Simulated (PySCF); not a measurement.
# C6H8NP: runs on many settings, part 2 of 2

PySCF 2.14.0. Atoms count from 0.

## (4) Indirect couplings: KT3/ANO-RCC-VDZP

Job settings and geometry (Å):

```
{"job": {"kind": "j", "xc": "KT3", "basis": "ANO-RCC-VDZP"}, "charge": 0, "multiplicity": 1}
C      2.587657    -0.248909     0.104989
P      1.526110     0.644363    -1.125874
C     -0.116774     0.235478    -0.429839
C     -1.023874     1.224049    -0.061113
C     -2.268828     0.840808     0.409661
N     -2.650145    -0.419669     0.524076
C     -1.794258    -1.359913     0.160854
C     -0.526798    -1.091271    -0.327153
H      2.604651    -1.310953    -0.134022
H      3.601685     0.137156     0.020545
H      2.224792    -0.109458     1.121502
H      1.603700     1.892872    -0.495537
H     -0.759205     2.269054    -0.138169
H     -3.000126     1.578781     0.714092
H     -2.147814    -2.377721     0.266219
H      0.131627    -1.895725    -0.621641
```

With the program's defaults for keys left out, this is: KT3/ANO-RCC-VDZP indirect spin-spin coupling, non-relativistic, gas phase.

The program printed:

```text
coarse grid: 14168 points
cycle   1  E = -636.6689424529  dE =  1.040e+00  |g| = 5.177e-01  |ddm| = 5.826e+00
cycle   2  E = -636.5765631832  dE =  9.238e-02  |g| = 7.834e-01  |ddm| = 1.728e+00
cycle   3  E = -636.7428091603  dE = -1.662e-01  |g| = 1.263e-01  |ddm| = 1.140e+00
cycle   4  E = -636.7461640873  dE = -3.355e-03  |g| = 5.838e-02  |ddm| = 1.909e-01
cycle   5  E = -636.7469160609  dE = -7.520e-04  |g| = 2.137e-02  |ddm| = 8.709e-02
cycle   6  E = -636.7470345057  dE = -1.184e-04  |g| = 7.990e-03  |ddm| = 3.224e-02
cycle   7  E = -636.7470506166  dE = -1.611e-05  |g| = 2.130e-03  |ddm| = 1.078e-02
cycle   8  E = -636.7470520223  dE = -1.406e-06  |g| = 5.492e-04  |ddm| = 3.228e-03
final grid: 133144 points
cycle   9  E = -636.7224628609  dE = -1.350e-04  |g| = 4.352e-03  |ddm| = 8.039e-02
cycle  10  E = -636.7224562898  dE =  6.571e-06  |g| = 6.377e-03  |ddm| = 1.470e-02
cycle  11  E = -636.7224679889  dE = -1.170e-05  |g| = 1.225e-03  |ddm| = 9.057e-03
cycle  12  E = -636.7224683372  dE = -3.483e-07  |g| = 5.874e-04  |ddm| = 2.076e-03
cycle  13  E = -636.7224684391  dE = -1.019e-07  |g| = 1.020e-04  |ddm| = 8.264e-04
cycle  14  E = -636.7224684416  dE = -2.495e-09  |g| = 5.417e-05  |ddm| = 1.771e-04
cycle  15  E = -636.7224684423  dE = -6.316e-10  |g| = 1.844e-05  |ddm| = 6.756e-05
converged SCF energy = -636.7224684423

Indirect spin-spin couplings (Hz)
  i      j    bonds     total        FC       PSO       DSO        SD
  0 C    1 P    1      6.084     1.814    -1.373     0.161     5.483
  0 C    2 C    2     -0.755    -0.621    -0.178     0.044         -
  0 C    3 C    3      1.651     1.659     0.025    -0.033         -
  0 C    4 C    4     -0.548    -0.551     0.042    -0.039         -
  0 C    5 N    5     -0.552    -0.530    -0.014     0.016    -0.024
  0 C    6 C    4     -0.633    -0.634     0.025    -0.024         -
  0 C    7 C    3      1.734     1.814    -0.116     0.036         -
  0 C    8 H    1    116.719   114.951     1.084     0.683         -
  0 C    9 H    1    108.737   106.934     1.151     0.652         -
  0 C   10 H    1    118.143   116.472     0.979     0.692         -
  0 C   11 H    2     -3.100    -3.128     0.068    -0.040         -
  0 C   12 H    4     -0.794    -0.691     0.061    -0.164         -
  0 C   13 H    5      0.166     0.224     0.149    -0.208         -
  0 C   15 H    4     -0.251    -0.370    -0.112     0.231         -
  1 P    2 C    1     -6.063    -3.699    -6.375     0.280     3.731
  1 P    3 C    2      5.664     6.697    -1.037     0.008    -0.004
  1 P    4 C    3      2.951     2.318     0.394    -0.083     0.322
  1 P    5 N    4     -2.703    -2.784     0.132     0.039    -0.090
  1 P    6 C    3      9.130     8.468     0.408    -0.083     0.336
  1 P    7 C    2     23.414    24.128    -0.742     0.015     0.012
  1 P    8 H    2     11.366    11.411    -0.172    -0.223     0.350
  1 P    9 H    2      9.386     9.139     0.154    -0.236     0.328
  1 P   10 H    2     -7.480    -5.172    -1.623    -0.273    -0.413
  1 P   11 H    1    299.912   299.073     0.469     0.656    -0.285
  1 P   12 H    3      5.503     6.432    -0.664     0.100    -0.365
  1 P   13 H    4      3.907     3.937     0.327    -0.406     0.049
  1 P   14 H    4      5.492     5.549     0.278    -0.410     0.076
  1 P   15 H    3      7.229     7.434    -0.307     0.139    -0.038
  2 C    3 C    1    136.692   142.338    -5.945     0.299         -
  2 C    4 C    2     -2.747    -2.976     0.204     0.024         -
  2 C    5 N    3     -1.953    -0.726    -0.264     0.001    -0.964
  2 C    6 C    2     -2.608    -2.818     0.185     0.025         -
  2 C    7 C    1    134.927   140.556    -5.931     0.302         -
  2 C    8 H    3     -0.258    -0.144    -0.167     0.054         -
  2 C    9 H    3     10.226    10.430     0.124    -0.327         -
  2 C   10 H    3      5.282     5.105    -0.144     0.321         -
  2 C   11 H    2     -3.312    -3.119    -0.366     0.172         -
  2 C   12 H    2      4.986     6.122    -0.977    -0.159         -
  2 C   13 H    3     10.295    10.448     0.287    -0.440         -
  2 C   14 H    3     10.055    10.213     0.281    -0.438         -
  2 C   15 H    2      4.685     5.820    -0.990    -0.146         -
  3 C    4 C    1    145.374   151.239    -6.129     0.264         -
  3 C    5 N    2      1.945     1.933    -0.232     0.014     0.229
  3 C    6 C    3      3.445     2.802     0.638     0.005         -
  3 C    7 C    2     -1.826    -1.919     0.081     0.012         -
  3 C    8 H    4     -0.234    -0.144     0.139    -0.229         -
  3 C    9 H    4      0.389     0.476     0.160    -0.247         -
  3 C   11 H    3      6.947     6.932    -0.292     0.307         -
  3 C   12 H    1    151.651   150.480     0.164     1.007         -
  3 C   13 H    2     16.971    18.005    -0.724    -0.310         -
  3 C   14 H    4     -2.393    -2.297     0.364    -0.460         -
  3 C   15 H    3      8.398     8.605     0.266    -0.473         -
  4 C    5 N    1    -25.287   -29.894     5.098    -0.096    -0.394
  4 C    6 C    2     -8.215    -8.052    -0.123    -0.041         -
  4 C    7 C    3      3.402     2.760     0.635     0.007         -
  4 C    9 H    5      0.301     0.383     0.142    -0.225         -
  4 C   10 H    5      0.282     0.298     0.017    -0.033         -
  4 C   11 H    4      0.306     0.306     0.114    -0.113         -
  4 C   12 H    2      9.388    10.571    -0.920    -0.263         -
  4 C   13 H    1    161.842   160.997    -0.147     0.991         -
  4 C   14 H    3     14.690    15.056     0.257    -0.623         -
  4 C   15 H    4     -1.823    -1.782     0.403    -0.444         -
  5 N    6 C    1    -25.127   -29.701     5.062    -0.097    -0.391
  5 N    7 C    2      1.969     1.937    -0.220     0.014     0.238
  5 N   11 H    5     -0.224    -0.279    -0.051     0.090     0.016
  5 N   12 H    3     -2.157    -2.274    -0.098     0.215     0.000
  5 N   13 H    2    -16.393   -17.471     0.988     0.122    -0.032
  5 N   14 H    2    -16.345   -17.416     0.981     0.121    -0.031
  5 N   15 H    3     -2.158    -2.275    -0.094     0.212    -0.000
  6 C    7 C    1    146.438   152.308    -6.137     0.266         -
  6 C    9 H    5     -0.169    -0.098     0.162    -0.233         -
  6 C   11 H    4      0.474     0.578     0.161    -0.266         -
  6 C   12 H    4     -1.763    -1.726     0.412    -0.449         -
  6 C   13 H    3     14.688    15.053     0.258    -0.623         -
  6 C   14 H    1    162.208   161.355    -0.141     0.994         -
  6 C   15 H    2      8.716     9.920    -0.955    -0.249         -
  7 C   11 H    3      7.921     8.199     0.077    -0.355         -
  7 C   12 H    3      8.081     8.295     0.261    -0.475         -
  7 C   13 H    4     -2.458    -2.361     0.360    -0.458         -
  7 C   14 H    2     17.186    18.221    -0.730    -0.305         -
  7 C   15 H    1    150.255   149.023     0.196     1.036         -
  8 H    9 H    2    -23.830   -23.772     2.446    -2.504         -
  8 H   10 H    2    -19.815   -19.726     2.374    -2.464         -
  8 H   11 H    3     19.274    20.493     1.312    -2.531         -
  8 H   12 H    5     -0.367     0.082     0.713    -1.162         -
  8 H   13 H    6     -0.352    -0.076     0.646    -0.922         -
  8 H   15 H    5      0.697    -0.025    -1.542     2.264         -
  9 H   10 H    2    -20.820   -20.683     2.453    -2.590         -
  9 H   11 H    3      2.517     2.388     0.181    -0.052         -
  9 H   12 H    5     -0.284     0.043     0.437    -0.764         -
  9 H   14 H    6     -0.195     0.053     0.634    -0.881         -
  9 H   15 H    5     -0.357    -0.139     0.592    -0.810         -
 10 H   11 H    3      5.679     5.395    -0.068     0.352         -
 10 H   12 H    5      0.205     0.238     0.052    -0.084         -
 10 H   15 H    5      0.330     0.133    -0.141     0.338         -
 11 H   13 H    5      0.156     0.186     0.475    -0.506         -
 11 H   15 H    4     -1.364    -0.370     0.747    -1.741         -
 12 H   13 H    3      4.144     4.184     0.311    -0.351         -
 12 H   14 H    5      1.282     1.823     1.382    -1.923         -
 12 H   15 H    4      0.961     1.541     1.354    -1.934         -
 13 H   14 H    4     -1.823    -1.233     1.490    -2.081         -
 13 H   15 H    5      1.332     1.871     1.372    -1.912         -
 14 H   15 H    3      4.301     4.335     0.273    -0.307         -
```

Wall time 4.1 min (1 thread, shared host).



```
   pair  bonds  J (Hz)  Fermi contact (Hz)  dihedral (°)
 P1–H11      1   299.9               299.1             –
 C4–H13      1   162.0               161.2             –
 C3–H12      1   151.0               149.8             –
  C3–C4      1   145.9               151.8             –
  C2–C3      1   135.8               141.4             –
  C0–H8      1   114.5               112.8             –
  C4–N5      1   -25.2               -29.8             –
  C0–P1      1     6.1                 1.8             –
  P1–C2      1    -6.1                -3.7             –
  H8–H9      2   -21.5               -21.4             –
 C3–H13      2    17.1                18.1             –
 N5–H13      2   -16.4               -17.4             –
  P1–C3      2    14.5                15.4             –
 C4–H12      2     9.1                10.2             –
  C4–C6      2    -8.2                -8.1             –
 C2–H12      2     4.8                 6.0             –
  P1–H8      2     4.4                 5.1             –
 C2–H11      2    -3.3                -3.1             –
 C4–H14      3    14.7                15.1          -180
 C2–H13      3    10.2                10.3           180
 H8–H11      3     9.2                 9.4             –
 C3–H15      3     8.2                 8.4           179
 C3–H11      3     7.4                 7.6             –
 P1–H12      3     6.4                 6.9            -3
  P1–C4      3     6.0                 5.4           177
  C2–H8      3     5.1                 5.1             –
H12–H13      3     4.2                 4.3             0
 P1–H13      4     4.7                 4.7             –
  P1–N5      4    -2.7                -2.8             –
 C3–H14      4    -2.4                -2.3             –
H13–H14      4    -1.8                -1.2             –
 C4–H15      4    -1.8                -1.8             –
```

The spin-dipole term was solved for some atoms only; pairs without it lack that part.

Quadrupole couplings from the field gradients of the same density:

```
atom  isotope  eQq/h (MHz)     η
  N5      14N       -4.995  0.30
```

Joined with the shifts from before (PBE0/pcSseg-1, scaled to CDCl3 for protons on carbon, raw for the others), the couplings predict the line list below for 400 MHz.

1H NMR δ 8.42 (ddd, J = 4.7, 4.2, 1.3 Hz, 2H), 7.08 (ddd, J = 6.4, 4.2, 1.3 Hz, 2H), 4.22 (dq, J = 299.9, 9.2 Hz, 1H), 1.51 (dd, J = 9.2, 4.4 Hz, 3H). The letters are first-order; like nuclei with unlike couplings give more lines.

## (5) Shielding tensors: PBE0/6-31G in acetone

The job, as its differences from that of step 4:

```diff
@@ -1,2 +1,2 @@
-{"job": {"kind": "j", "xc": "KT3", "basis": "ANO-RCC-VDZP"}, "charge": 0, "multiplicity": 1}
+{"job": {"kind": "nmr", "xc": "PBE0", "basis": "6-31G", "solvent": "acetone", "pop": true, "grid": 4}, "charge": 0, "multiplicity": 1}
 C      2.587657    -0.248909     0.104989
```

Method: GIAO PBE0/6-31G NMR shielding, non-relativistic, IEF-PCM acetone.

The program printed:

```text
coarse grid: 14168 points
cycle   1  E = -628.9956649988  dE =  1.367e+00  |g| = 3.332e-01  |ddm| = 4.121e+00
cycle   2  E = -628.9940001480  dE =  1.665e-03  |g| = 3.630e-01  |ddm| = 8.204e-01
cycle   3  E = -629.0265179058  dE = -3.252e-02  |g| = 5.265e-02  |ddm| = 3.738e-01
cycle   4  E = -629.0270071561  dE = -4.893e-04  |g| = 2.773e-02  |ddm| = 7.172e-02
cycle   5  E = -629.0271855011  dE = -1.783e-04  |g| = 7.288e-03  |ddm| = 3.613e-02
cycle   6  E = -629.0272001139  dE = -1.461e-05  |g| = 1.283e-03  |ddm| = 9.649e-03
cycle   7  E = -629.0272005083  dE = -3.944e-07  |g| = 6.295e-04  |ddm| = 2.194e-03
final grid: 354264 points
cycle   8  E = -628.9484536676  dE = -2.195e-05  |g| = 7.617e-03  |ddm| = 2.880e-02
cycle   9  E = -628.9484526884  dE =  9.792e-07  |g| = 8.037e-03  |ddm| = 1.841e-02
cycle  10  E = -628.9484704149  dE = -1.773e-05  |g| = 8.470e-04  |ddm| = 9.139e-03
cycle  11  E = -628.9484705920  dE = -1.771e-07  |g| = 1.913e-04  |ddm| = 1.012e-03
cycle  12  E = -628.9484705989  dE = -6.873e-09  |g| = 8.517e-05  |ddm| = 2.822e-04
cycle  13  E = -628.9484706009  dE = -1.999e-09  |g| = 1.478e-05  |ddm| = 1.054e-04
cycle  14  E = -628.9484706009  dE = -6.776e-11  |g| = 5.007e-06  |ddm| = 2.832e-05
converged SCF energy = -628.9484706009

GIAO shielding tensors (ppm)
atom      isotropic    diamagn.    paramagn.     s11        s22        s33       span
  0 C      192.250     253.596     -61.346    175.091    196.925    204.734     29.643
  1 P      492.633     968.782    -476.150    438.859    449.155    589.883    151.025
  2 C       52.221     266.316    -214.095    -25.805     -8.815    191.283    217.088
  3 C       77.436     259.593    -182.157    -21.647     74.605    179.352    200.998
  4 C       58.689     257.914    -199.224    -38.042     47.684    166.427    204.469
  5 N      -44.254     338.876    -383.131   -339.303   -114.989    321.528    660.831
  6 C       58.266     257.814    -199.548    -40.444     48.064    167.179    207.623
  7 C       77.783     259.469    -181.685    -25.234     68.157    190.427    215.660
  8 H       31.185      30.804       0.381     26.300     29.222     38.034     11.734
  9 H       31.476      30.406       1.070     26.135     28.150     40.143     14.008
 10 H       31.262      30.880       0.382     26.225     30.084     37.477     11.252
 11 H       28.799      31.647      -2.847     23.015     28.410     34.974     11.959
 12 H       25.001      31.492      -6.491     21.702     23.517     29.784      8.083
 13 H       24.027      28.985      -4.958     20.611     24.008     27.462      6.852
 14 H       23.951      29.507      -5.555     20.561     23.760     27.533      6.971
 15 H       25.039      31.826      -6.787     21.568     23.042     30.507      8.939
```

Wall time 72 s (1 thread, shared host).

In short: σ C2 52.2, C4 58.5, C3 77.6, C0 192.2, H13 23.99, H12 25.02 ppm (means over like atoms).

## (6) Shielding tensors: mPW1PW91/STO-3G

The job, as its differences from that of step 5:

```diff
@@ -1,2 +1,2 @@
-{"job": {"kind": "nmr", "xc": "PBE0", "basis": "6-31G", "solvent": "acetone", "pop": true, "grid": 4}, "charge": 0, "multiplicity": 1}
+{"job": {"kind": "nmr", "xc": "mPW1PW91", "basis": "STO-3G", "pop": false, "scf": {"max_cycle": 5}, "grid": 0}, "charge": 0, "multiplicity": 1}
 C      2.587657    -0.248909     0.104989
```

Method: GIAO mPW1PW91/STO-3G NMR shielding, non-relativistic, gas phase.

The program printed:

```text
final grid: 14168 points
cycle   1  E = -622.1234651696  dE =  1.305e+00  |g| = 3.171e-01  |ddm| = 5.540e+00
cycle   2  E = -622.1123326701  dE =  1.113e-02  |g| = 3.969e-01  |ddm| = 9.074e-01
cycle   3  E = -622.1579990281  dE = -4.567e-02  |g| = 3.895e-02  |ddm| = 4.994e-01
cycle   4  E = -622.1582891085  dE = -2.901e-04  |g| = 2.662e-02  |ddm| = 8.826e-02
cycle   5  E = -622.1585224152  dE = -2.333e-04  |g| = 5.492e-03  |ddm| = 4.106e-02
SCF not converged, last energy = -622.1585224152
```

Run time: 1.6 s. Hardware: 1 thread, shared host.

**What went wrong.** The cap of 5 cycles ended the SCF at a gradient of 5.5e-03. Cure: raise the cap. Numbers printed on the way are no properties of the molecule.

## (7) Comparing the runs: NMR shifts

Isotropic shieldings (ppm) of some atoms, chosen among heavy atoms and hydrogens apart, means over like atoms, with basis size and wall time:

```
                  run    C2    C4    C3    H13    H11     P1     N5  functions  time
        PBE0/pcSseg-1  27.7  32.0  56.6  22.89  27.50  400.7  -87.6        183  93 s
PBE0/6-31G in acetone  52.2  58.5  77.6  23.99  28.80  492.6  -44.3         92  72 s
```

## (8) Summary of results

This closing draws on all 2 parts.

| quantity | value |
| --- | --- |
| 13C shifts against TMS (PBE0/pcSseg-1, means over atoms taken as alike) | 159.2, 155.0, 130.3, 10.6 ppm |
| 1H shifts against TMS (PBE0/pcSseg-1, means over atoms taken as alike) | 8.82, 7.39, 4.22, 1.49 ppm |
| 31P shifts against H3PO4 (PBE0/pcSseg-1) | -82.3 ppm |
| 15N shifts against NH3 (PBE0/pcSseg-1) | 355.3 ppm |
| surface potential, least and greatest | -1.73 V and 1.11 V |
| lowest singlet (PBE0/def2-SVPD) | 4.70 eV (264 nm), f = 0.016 |
| brightest single state of those computed | state 3, 5.22 eV, f = 0.138 |
| lowest triplet | 3.99 eV |
| largest coupling of the table (KT3/ANO-RCC-VDZP) | 1J(P,H) P1–H11, 299.9 Hz |
| range of the shielding of P1 | 400.7 to 492.6 ppm |
| property runs in this session | 5, of which 1 failed and 0 gave unsound results |

What this shows: Single values in the summary come from the first run of each kind that ended normally (PBE0/pcSseg-1; PBE0/def2-SVPD; KT3/ANO-RCC-VDZP), which need not be the best level. At PBE0/pcSseg-1: The widest tensor belongs to N5: span 715 ppm, with a paramagnetic part of -419 ppm. NICS(1)zz of -27 ppm above the planar ring from C2 marks a diatropic (aromatic) ring current. At PBE0/pcSseg-1, counted by nearest atom on the grid, the HOMO lies on P1 48 %; N5 13 %, the LUMO on C2 27 %; N5 21 %. The first singlet state (HOMO−1→LUMO 0.60, HOMO→LUMO 0.38) lies at 4.70 eV and is weak; of the 6 states computed, the strongest absorption comes from state 3 at 5.22 eV. The lowest triplet lies 0.71 eV below the lowest singlet (triplets in Tamm-Dancoff, singlets in full TDDFT). In the run at KT3/ANO-RCC-VDZP, the largest coupling of the table is P1–H11, 299.9 Hz, of which the Fermi-contact term gives 299.1 Hz. Couplings across rotatable bonds belong to this one conformer; where others are populated, the observed values are averages. Across the 2 runs the shielding of P1 moves most, between 400.7 (PBE0/pcSseg-1) and 492.6 ppm (PBE0/6-31G in acetone). Couplings from bases without tight functions are rough.
